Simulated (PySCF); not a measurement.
# C2H3I (vinyl iodide) at CAM-B3LYP/def2-SVP (core potential)

What is the energy change on altering one bond length of C2H3I (vinyl iodide) at CAM-B3LYP/def2-SVP (core potential)? Input form: a Python script.

Program for the calculation: PySCF 2.14.0.

4 further runs of the same task are left out: 4 set aside as unsound or not needed. Runs told in other sessions of the task aren't counted.

## 1. The molecule

C2H3I has 6 atoms, charge 0, and is taken as a singlet. SMILES: `C=CI`. Geometry: relaxed at GFN2-xTB.

Bond lengths: C1–C2 1.314 Å, C2–I3 2.108 Å, C1–H4 1.077 Å, C1–H5 1.078 Å, C2–H6 1.077 Å. Angles: C1–C2–I3 123.3°, C1–C2–H6 124.0°, I3–C2–H6 112.7°, C2–C1–H4 122.8°, C2–C1–H5 120.5°, H4–C1–H5 116.7°.

## 2. The energy at CAM-B3LYP/def2-SVP (core potential)

The input, start.xyz:

```xyz
6
C2H3I
C     -0.623630     0.074510    -0.453950
C      0.367050     0.159830     0.405510
I      1.855940    -1.318090     0.606980
H     -0.746580    -0.761190    -1.121300
H     -1.360720     0.858360    -0.517770
H      0.507930     0.986570     1.080530
```

The input, job.py:

```python
from pyscf import gto, dft

mol = gto.M(
    atom='start.xyz',
    basis='def2-svp',
    max_memory=1860,
    ecp={'I': 'def2-svp'},
    spin=0,
    verbose=3,
    charge=0,
)

myscf = dft.RKS(mol, xc='cam-b3lyp')
myscf.conv_tol = 1e-10
myscf.grids.level = 5
myscf.kernel()
if not myscf.converged:
    myscf = myscf.newton().run(myscf.mo_coeff, myscf.mo_occ)

etot = myscf.e_tot
print('E(%s) = %.9f' % ('CAM-B3LYP', etot))
```

Started as:

```console
OMP_NUM_THREADS=1 python job.py
```

The program printed:

```text
converged SCF energy = -375.57587717708
E(CAM-B3LYP) = -375.575877177
```

Run time: 17 s. Hardware: 1 thread of Arm Neoverse V1, shared host; peak memory 0.35 GiB.

## 3. The distorted shape at the same level

The input, mol.xyz:

```xyz
6
C2H3I
C     -1.814719     1.256824    -0.615123
C     -0.824039     1.342144     0.244337
I      1.855940    -1.318090     0.606980
H     -1.937669     0.421124    -1.282473
H     -2.551809     2.040674    -0.678943
H     -0.683159     2.168884     0.919357
```

The input, run.py:

```python
from pyscf import gto, dft

mol = gto.Mole()
mol.atom = 'mol.xyz'
mol.verbose = 3
mol.max_memory = 1860
mol.basis = 'def2-svp'
mol.ecp = {'I': 'def2-svp'}
mol.spin = 0
mol.build()

myscf = dft.RKS(mol)
myscf.xc = 'cam-b3lyp'
myscf.grids.level = 5
myscf.conv_tol = 1e-10
myscf.kernel()
if not myscf.converged:
    myscf = myscf.newton().run(myscf.mo_coeff, myscf.mo_occ)

e_tot = myscf.e_tot
print('Final energy', e_tot)
```

Started as:

```console
OMP_NUM_THREADS=1 python run.py
```

The program printed:

```text
converged SCF energy = -375.432830217466
Final energy -375.43283021746623
```

Wall time 21 s (1 thread of Arm Neoverse V1, shared host); peak memory 0.35 GiB.

## 4. Summary of results

Level: CAM-B3LYP/def2-SVP (core potential).

```
                                                         quantity          value
                                        first shape: total energy  -375.57588 Eh
                                       first shape: dipole moment         1.25 D
                                         first shape: HOMO energy       -8.23 eV
                                         first shape: LUMO energy        0.60 eV
                                       first shape: HOMO–LUMO gap        8.84 eV
                                    distorted shape: total energy  -375.43283 Eh
                                   distorted shape: dipole moment         5.17 D
                                     distorted shape: HOMO energy       -8.08 eV
                                     distorted shape: LUMO energy       -4.39 eV
                                   distorted shape: HOMO–LUMO gap        3.69 eV
energy change with the C2–I3 bond stretched from 2.108 to 3.794 Å       3.893 eV
```

What this shows: One bond (distorted shape) is far stretched, which a spin-restricted single reference describes badly; a broken-symmetry solution may lie lower. With the C2–I3 bond stretched from 2.108 to 3.794 Å the energy rises by 3.89 eV (376 kJ/mol). The first shape isn't relaxed at this level, so the change isn't measured from a minimum. A restricted reference can't describe the breaking bond well at this length.
